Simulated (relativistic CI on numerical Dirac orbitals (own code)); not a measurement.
# Bk²²⁺: one ion under different settings

Aim: see what numerical and physical settings do to the SCF, the total energy and the lowest levels of Bk²²⁺.

The numbers are computed with relativistic CI on numerical Dirac orbitals (own code) version 3 (Dirac-Coulomb-Breit CI, KLI orbitals optimised for each configuration, model QED (radiative potential, 1s self-energy scaled to tabulated hydrogen-like ionisation energies), numerical settings as typed), except any that are marked as measured or tabulated.

## Step 1: The system

| Item | Value |
| --- | --- |
| ion | Bk²²⁺ (Bk XXIII) |
| nuclear charge | 97 |
| electrons | 75 |
| isotope | A = 247 |

## Step 2: Usual settings

Settings, as recorded:

```ini
atom Bk  Z=97  charge=22  electrons=75
nucleus A=247  rms_radius_fm=5.8153
hamiltonian dirac-coulomb  breit=on  qed=on  c_scale=1
orbitals kli  potential=per-configuration
slater_scale 1
correlation none
mixing on
grid step=0.0125 r_max=8.8
scf mixing=0.4 start=green max_iterations=150 tolerance=2e-08 node_fill=0.05
configurations
  [Xe] 4f14 5d7
end
```

Command:

```console
> python run_levels.py task.json out
```

The settings of every run stand in task.json; they run in order.

Results of the run (chosen fields of its result record, rounded):

```text
{
  "status": "converged",
  "levels [i, E_cm, J2, conf, term, w_term, w_jj]": [
    [0, 0, 9, "5d7", "4F", 0.6107, 0.9816],
    [1, 25358.398, 3, "5d7", "2P", 0.4913, 0.9878],
    [2, 39092.194, 5, "5d7", "2D", 0.4917, 0.9552],
    [3, 105480.75, 7, "5d7", "4F", 0.8658, 0.9881],
    [4, 121970.56, 9, "5d7", "2H", 0.3588, 0.9763],
    [5, 125066.2, 3, "5d7", "4P", 0.3557, 0.9894],
    [6, 128880.12, 5, "5d7", "4P", 0.5869, 0.9677],
    [7, 133560.52, 1, "5d7", "4P", 0.5247, 0.9966],
    [8, 139927.64, 11, "5d7", "2H", 1, 1],
    [9, 151737.48, 7, "5d7", "2F", 0.497, 0.9682],
    [10, 161297.11, 5, "5d7", "2F", 0.6447, 0.9667],
    [11, 197082.9, 3, "5d7", "2D", 0.8703, 0.9548],
    [12, 228501.16, 5, "5d7", "4F", 0.5925, 0.9749],
    [13, 235737.5, 3, "5d7", "4P", 0.3714, 0.9675],
    "... 5 more rows left out ..."
  ],
  "total_energy [Ha]": -31938.870281,
  "n_levels_all": 19,
  "overlap": 1.94931e-11,
  "scf_iterations": [12],
  "orbital_energies [Ha]": {"1s": -4854.57, "2s": -940.94, "2p1/2": -910.585, "2p3/2": -727.448, "3s": -255.959, "3p1/2": -241.894, "3p3/2": -199.09, "3d3/2": -176.888, "3d5/2": -168.476, "4s": -81.3033, "4p1/2": -74.807, "4p3/2": -63.2674, "4d3/2": -52.9729, "4d5/2": -50.8785, "4f5/2": -37.3561, "4f7/2": -36.7811, "5s": -32.2256, "5p1/2": -29.5197, "5p3/2": -26.3369, "5d3/2": -22.2086, "5d5/2": -21.6716},
  "configurations [conf, odd, states, E_av_Ha, breit_Ha, qed_Ha]": [
    ["5d7", 0, 120, -32016.29022, 45.63, 32.52]
  ],
  "scf_steps of the first configuration [iteration, E_Ha, residual, outer_eigenvalue_Ha]": [
    [1, -31606.49249, 7.87, -42.12],
    [2, -31933.14674, 3.66, -30.22],
    [3, -32014.11598, 0.446, -22.07],
    [4, -32015.72226, 0.323, -22.39],
    [5, -32016.28911, 0.0183, -21.69],
    [6, -32016.28897, 0.00609, -21.67],
    [7, -32016.29016, 0.000498, -21.67],
    [8, -32016.29022, 3.18e-05, -21.67],
    [9, -32016.29022, 2.56e-05, -21.67],
    [10, -32016.29022, 4.15e-07, -21.67],
    [11, -32016.29022, 2.47e-07, -21.67],
    [12, -32016.29022, 3.56e-10, -21.67]
  ]
}
```

Wall time 0.11 s (1 thread of Neoverse-V1, shared host).

## Step 3: Iteration limit 20, Breit term off

Settings, as recorded:

```ini
atom Bk  Z=97  charge=22  electrons=75
nucleus A=247  rms_radius_fm=5.8153
hamiltonian dirac-coulomb  breit=off  qed=on  c_scale=1
orbitals kli  potential=per-configuration
slater_scale 1
correlation none
mixing on
grid step=0.0125 r_max=8.8
scf mixing=0.4 start=green max_iterations=20 tolerance=2e-08 node_fill=0.05
configurations
  [Xe] 4f14 5d7
end
```

Result record:

```text
{
  "status": "converged",
  "levels [i, E_cm, J2, conf, term, w_term]": [
    [0, 0, 9, "5d7", "4F", 0.6084],
    [1, 25187.874, 3, "5d7", "2P", 0.4915],
    [2, 38998.134, 5, "5d7", "2D", 0.4928],
    [3, 107356.18, 7, "5d7", "4F", 0.8647],
    [4, 123899.79, 9, "5d7", "2H", 0.3593],
    [5, 126844.21, 3, "5d7", "4P", 0.3563],
    [6, 130727.97, 5, "5d7", "4P", 0.5869],
    [7, 135342.07, 1, "5d7", "4P", 0.5236],
    "... 11 more rows left out ..."
  ],
  "total_energy [Ha]": -31984.510408,
  "n_levels_all": 19,
  "overlap": 1.94931e-11,
  "scf_iterations": [12],
  "orbital_energies [Ha]": {"1s": -4854.57, "2s": -940.94, "2p1/2": -910.585, "2p3/2": -727.448, "3s": -255.959, "3p1/2": -241.894, "3p3/2": -199.09, "3d3/2": -176.888, "3d5/2": -168.476, "4s": -81.3033, "4p1/2": -74.807, "4p3/2": -63.2674, "4d3/2": -52.9729, "4d5/2": -50.8785, "4f5/2": -37.3561, "4f7/2": -36.7811, "5s": -32.2256, "5p1/2": -29.5197, "5p3/2": -26.3369, "5d3/2": -22.2086, "5d5/2": -21.6716},
  "configurations [conf, odd, states, E_av_Ha, breit_Ha, qed_Ha]": [
    ["5d7", 0, 120, -32016.29022, 0, 32.52]
  ],
  "scf_steps of the first configuration [iteration, E_Ha, residual, outer_eigenvalue_Ha]": [
    [1, -31606.49249, 7.87, -42.12],
    [2, -31933.14674, 3.66, -30.22],
    [3, -32014.11598, 0.446, -22.07],
    [4, -32015.72226, 0.323, -22.39],
    [5, -32016.28911, 0.0183, -21.69],
    [6, -32016.28897, 0.00609, -21.67],
    [7, -32016.29016, 0.000498, -21.67],
    [8, -32016.29022, 3.18e-05, -21.67],
    [9, -32016.29022, 2.56e-05, -21.67],
    [10, -32016.29022, 4.15e-07, -21.67],
    [11, -32016.29022, 2.47e-07, -21.67],
    [12, -32016.29022, 3.56e-10, -21.67]
  ]
}
```

It took 0.1 s on 1 thread of Neoverse-V1, shared host.

## Step 4: Tolerance 0.0001

Settings, as recorded:

```ini
atom Bk  Z=97  charge=22  electrons=75
nucleus A=247  rms_radius_fm=5.8153
hamiltonian dirac-coulomb  breit=on  qed=on  c_scale=1
orbitals kli  potential=per-configuration
slater_scale 1
correlation none
mixing on
grid step=0.0125 r_max=8.8
scf mixing=0.4 start=green max_iterations=150 tolerance=0.0001 node_fill=0.05
configurations
  [Xe] 4f14 5d7
end
```

Result record:

```text
{
  "status": "converged",
  "levels [i, E_cm, J2, conf, term, w_term]": [
    [0, 0, 9, "5d7", "4F", 0.6107],
    [1, 25358.437, 3, "5d7", "2P", 0.4913],
    [2, 39092.236, 5, "5d7", "2D", 0.4917],
    [3, 105480.52, 7, "5d7", "4F", 0.8658],
    [4, 121970.37, 9, "5d7", "2H", 0.3588],
    [5, 125066, 3, "5d7", "4P", 0.3557],
    [6, 128879.93, 5, "5d7", "4P", 0.5869],
    [7, 133560.34, 1, "5d7", "4P", 0.5247],
    "... 11 more rows left out ..."
  ],
  "total_energy [Ha]": -31938.870279,
  "n_levels_all": 19,
  "overlap": 1.94949e-11,
  "scf_iterations": [8],
  "orbital_energies [Ha]": {"1s": -4854.57, "2s": -940.94, "2p1/2": -910.585, "2p3/2": -727.448, "3s": -255.959, "3p1/2": -241.894, "3p3/2": -199.09, "3d3/2": -176.888, "3d5/2": -168.476, "4s": -81.3035, "4p1/2": -74.8072, "4p3/2": -63.2675, "4d3/2": -52.973, "4d5/2": -50.8786, "4f5/2": -37.3563, "4f7/2": -36.7812, "5s": -32.2257, "5p1/2": -29.5197, "5p3/2": -26.3369, "5d3/2": -22.2086, "5d5/2": -21.6716},
  "configurations [conf, odd, states, E_av_Ha, breit_Ha, qed_Ha]": [
    ["5d7", 0, 120, -32016.29022, 45.63, 32.52]
  ],
  "scf_steps of the first configuration [iteration, E_Ha, residual, outer_eigenvalue_Ha]": [
    [1, -31606.49249, 7.87, -42.12],
    [2, -31933.14674, 3.66, -30.22],
    [3, -32014.11598, 0.446, -22.07],
    [4, -32015.72226, 0.323, -22.39],
    [5, -32016.28911, 0.0183, -21.69],
    [6, -32016.28897, 0.00609, -21.67],
    [7, -32016.29016, 0.000498, -21.67],
    [8, -32016.29022, 3.18e-05, -21.67]
  ]
}
```

Wall time 0.098 s (1 thread of Neoverse-V1, shared host).

## Step 5: Grid step 0.04

The settings differ from step 4 so:

```diff
@@ -7,4 +7,4 @@
 mixing on
-grid step=0.0125 r_max=8.8
-scf mixing=0.4 start=green max_iterations=150 tolerance=0.0001 node_fill=0.05
+grid step=0.04 r_max=8.8
+scf mixing=0.4 start=green max_iterations=150 tolerance=2e-08 node_fill=0.05
 configurations
```

Result record:

```text
{
  "status": "converged",
  "levels [i, E_cm, J2, conf, term, w_term]": [
    [0, 0, 9, "5d7", "4F", 0.6107],
    [1, 25358.401, 3, "5d7", "2P", 0.4913],
    [2, 39092.169, 5, "5d7", "2D", 0.4917],
    [3, 105480.15, 7, "5d7", "4F", 0.8658],
    [4, 121969.97, 9, "5d7", "2H", 0.3588],
    [5, 125065.59, 3, "5d7", "4P", 0.3557],
    [6, 128879.51, 5, "5d7", "4P", 0.5869],
    [7, 133559.92, 1, "5d7", "4P", 0.5247],
    "... 11 more rows left out ..."
  ],
  "total_energy [Ha]": -31938.869291,
  "n_levels_all": 19,
  "overlap": 5.78249e-08,
  "scf_iterations": [12],
  "orbital_energies [Ha]": {"1s": -4854.57, "2s": -940.94, "2p1/2": -910.585, "2p3/2": -727.448, "3s": -255.959, "3p1/2": -241.894, "3p3/2": -199.09, "3d3/2": -176.888, "3d5/2": -168.476, "4s": -81.3033, "4p1/2": -74.807, "4p3/2": -63.2673, "4d3/2": -52.9729, "4d5/2": -50.8785, "4f5/2": -37.3561, "4f7/2": -36.7811, "5s": -32.2256, "5p1/2": -29.5197, "5p3/2": -26.3368, "5d3/2": -22.2086, "5d5/2": -21.6716},
  "configurations [conf, odd, states, E_av_Ha, breit_Ha, qed_Ha]": [
    ["5d7", 0, 120, -32016.28872, 45.63, 32.52]
  ],
  "scf_steps of the first configuration [iteration, E_Ha, residual, outer_eigenvalue_Ha]": [
    [1, -31606.49078, 7.87, -42.12],
    [2, -31933.1451, 3.66, -30.22],
    [3, -32014.11445, 0.446, -22.07],
    [4, -32015.7211, 0.323, -22.39],
    [5, -32016.2876, 0.0183, -21.69],
    [6, -32016.28748, 0.00605, -21.67],
    [7, -32016.28866, 0.000493, -21.67],
    [8, -32016.28872, 3.4e-05, -21.67],
    [9, -32016.28872, 2.54e-05, -21.67],
    [10, -32016.28872, 4.22e-07, -21.67],
    [11, -32016.28872, 2.48e-07, -21.67],
    [12, -32016.28872, 3.71e-10, -21.67]
  ]
}
```

Wall time 0.045 s (1 thread of Neoverse-V1, shared host).

## Step 6: Potential mixing 0.7, end of the grid 4.4, node fill 0

The settings differ from step 5 so:

```diff
@@ -7,4 +7,4 @@
 mixing on
-grid step=0.04 r_max=8.8
-scf mixing=0.4 start=green max_iterations=150 tolerance=2e-08 node_fill=0.05
+grid step=0.0125 r_max=4.4
+scf mixing=0.7 start=green max_iterations=150 tolerance=2e-08 node_fill=0
 configurations
```

Result record:

```text
{
  "status": "converged",
  "levels [i, E_cm, J2, conf, term, w_term]": [
    [0, 0, 9, "5d7", "4F", 0.611],
    [1, 25377.132, 3, "5d7", "2P", 0.4913],
    [2, 39109.579, 5, "5d7", "2D", 0.4916],
    [3, 105321.31, 7, "5d7", "4F", 0.8659],
    [4, 121827.55, 9, "5d7", "2H", 0.3587],
    [5, 124919.37, 3, "5d7", "4P", 0.3556],
    [6, 128733.22, 5, "5d7", "4P", 0.5869],
    [7, 133422.37, 1, "5d7", "4P", 0.5248],
    "... 11 more rows left out ..."
  ],
  "total_energy [Ha]": -31938.846898,
  "n_levels_all": 19,
  "overlap": 1.97105e-11,
  "scf_iterations": [10],
  "orbital_energies [Ha]": {"1s": -4855.37, "2s": -941.381, "2p1/2": -911.073, "2p3/2": -727.874, "3s": -256.165, "3p1/2": -242.115, "3p3/2": -199.285, "3d3/2": -177.104, "3d5/2": -168.682, "4s": -81.3901, "4p1/2": -74.8986, "4p3/2": -63.3477, "4d3/2": -53.0571, "4d5/2": -50.959, "4f5/2": -37.4354, "4f7/2": -36.8587, "5s": -32.2599, "5p1/2": -29.5539, "5p3/2": -26.3632, "5d3/2": -22.234, "5d5/2": -21.6955},
  "configurations [conf, odd, states, E_av_Ha, breit_Ha, qed_Ha]": [
    ["5d7", 0, 120, -32016.29018, 45.65, 32.52]
  ],
  "scf_steps of the first configuration [iteration, E_Ha, residual, outer_eigenvalue_Ha]": [
    [1, -31606.49249, 7.85, -42.12],
    [2, -32014.13294, 0.399, -23.34],
    [3, -32016.19909, 0.144, -22.24],
    [4, -32016.28995, 0.0177, -21.67],
    [5, -32016.29001, 0.00125, -21.7],
    [6, -32016.29015, 0.00026, -21.7],
    [7, -32016.29018, 1.64e-05, -21.7],
    [8, -32016.29018, 4.55e-06, -21.7],
    [9, -32016.29018, 1.56e-07, -21.7],
    [10, -32016.29018, 4e-10, -21.7]
  ]
}
```

Run time: 0.1 s. Hardware: 1 thread of Neoverse-V1, shared host.

## Step 7: Node fill 5

The settings differ from step 6 so:

```diff
@@ -7,4 +7,4 @@
 mixing on
-grid step=0.0125 r_max=4.4
-scf mixing=0.7 start=green max_iterations=150 tolerance=2e-08 node_fill=0
+grid step=0.0125 r_max=8.8
+scf mixing=0.4 start=green max_iterations=96 tolerance=2e-08 node_fill=5
 configurations
```

Result record:

```text
{
  "status": "converged",
  "levels [i, E_cm, J2, conf, term, w_term]": [
    [0, 0, 9, "5d7", "4F", 0.6053],
    [1, 24832.871, 3, "5d7", "2P", 0.4916],
    [2, 38521.59, 5, "5d7", "2D", 0.4943],
    [3, 108600.03, 7, "5d7", "4F", 0.8629],
    [4, 124650.85, 9, "5d7", "2H", 0.3599],
    [5, 127818.27, 3, "5d7", "4P", 0.3574],
    [6, 131626.9, 5, "5d7", "4P", 0.5859],
    [7, 136088.2, 1, "5d7", "4P", 0.5221],
    "... 11 more rows left out ..."
  ],
  "total_energy [Ha]": -31938.090911,
  "n_levels_all": 19,
  "overlap": 1.3238e-11,
  "scf_iterations": [12],
  "orbital_energies [Ha]": {"1s": -4837.56, "2s": -932.426, "2p1/2": -900.833, "2p3/2": -719.236, "3s": -251.842, "3p1/2": -237.472, "3p3/2": -195.238, "3d3/2": -172.784, "3d5/2": -164.552, "4s": -79.1276, "4p1/2": -72.5812, "4p3/2": -61.2762, "4d3/2": -50.99, "4d5/2": -48.9635, "4f5/2": -35.5311, "4f7/2": -34.9849, "5s": -31.2468, "5p1/2": -28.5632, "5p3/2": -25.5213, "5d3/2": -21.4624, "5d5/2": -20.9562},
  "configurations [conf, odd, states, E_av_Ha, breit_Ha, qed_Ha]": [
    ["5d7", 0, 120, -32014.98509, 45.21, 32.42]
  ],
  "scf_steps of the first configuration [iteration, E_Ha, residual, outer_eigenvalue_Ha]": [
    [1, -31606.49249, 8.29, -42.12],
    [2, -31944.76871, 3.85, -29.76],
    [3, -32009.28601, 0.508, -21.42],
    [4, -32016.21868, 0.373, -21.74],
    [5, -32015.09078, 0.0247, -20.98],
    [6, -32014.95437, 0.00552, -20.96],
    [7, -32014.975, 0.00192, -20.96],
    [8, -32014.98413, 0.000204, -20.96],
    [9, -32014.98537, 6.57e-05, -20.96],
    [10, -32014.98511, 3.26e-06, -20.96],
    [11, -32014.9851, 5.38e-07, -20.96],
    [12, -32014.98509, 1.22e-08, -20.96]
  ]
}
```

Wall time 0.11 s (1 thread of Neoverse-V1, shared host).

This setting is unsound; the numbers are not properties of the ion.

## Step 8: Comparison

| setting | total energy less usual (Ha) | largest shift of a level among the lowest eight of both runs, same label and place (cm⁻¹) | SCF iterations | time | lowest level | kind of change |
| --- | --- | --- | --- | --- | --- | --- |
| usual | 0 | 0 | 12 | 0.11 s | 5d7 [5d5/2^3] J=9/2 | - |
| iteration limit 20, Breit term off | -45.6 | 1930 | 12 | 0.1 s | 5d7 [5d5/2^3] J=9/2 | model term |
| tolerance 0.0001 | 2.03e-06 | 0.224 | 8 | 0.098 s | 5d7 [5d5/2^3] J=9/2 | numerical |
| grid step 0.04 | 0.00099 | 0.614 | 12 | 0.045 s | 5d7 [5d5/2^3] J=9/2 | numerical |
| potential mixing 0.7, end of the grid 4.4, node fill 0 | 0.0234 | 159 | 10 | 0.1 s | 5d7 [5d5/2^3] J=9/2 | numerical |
| node fill 5 | 0.779 | 3120 | 12 | 0.11 s | 5d7 [5d5/2^3] J=9/2 | unsound |

## Step 9: Summary of results

```
                    quantity                value
lowest level, usual settings  5d7 [5d5/2^3] J=9/2
                total energy       -31938.8703 Ha
            first excitation           25358 cm⁻¹
```

**Reading.** Among the runs whose levels can be followed, they move most under «node fill 5» (unsound), by up to 3120 cm⁻¹. No visible change in the result comes from «tolerance 0.0001». Only the listed configurations are in the model.
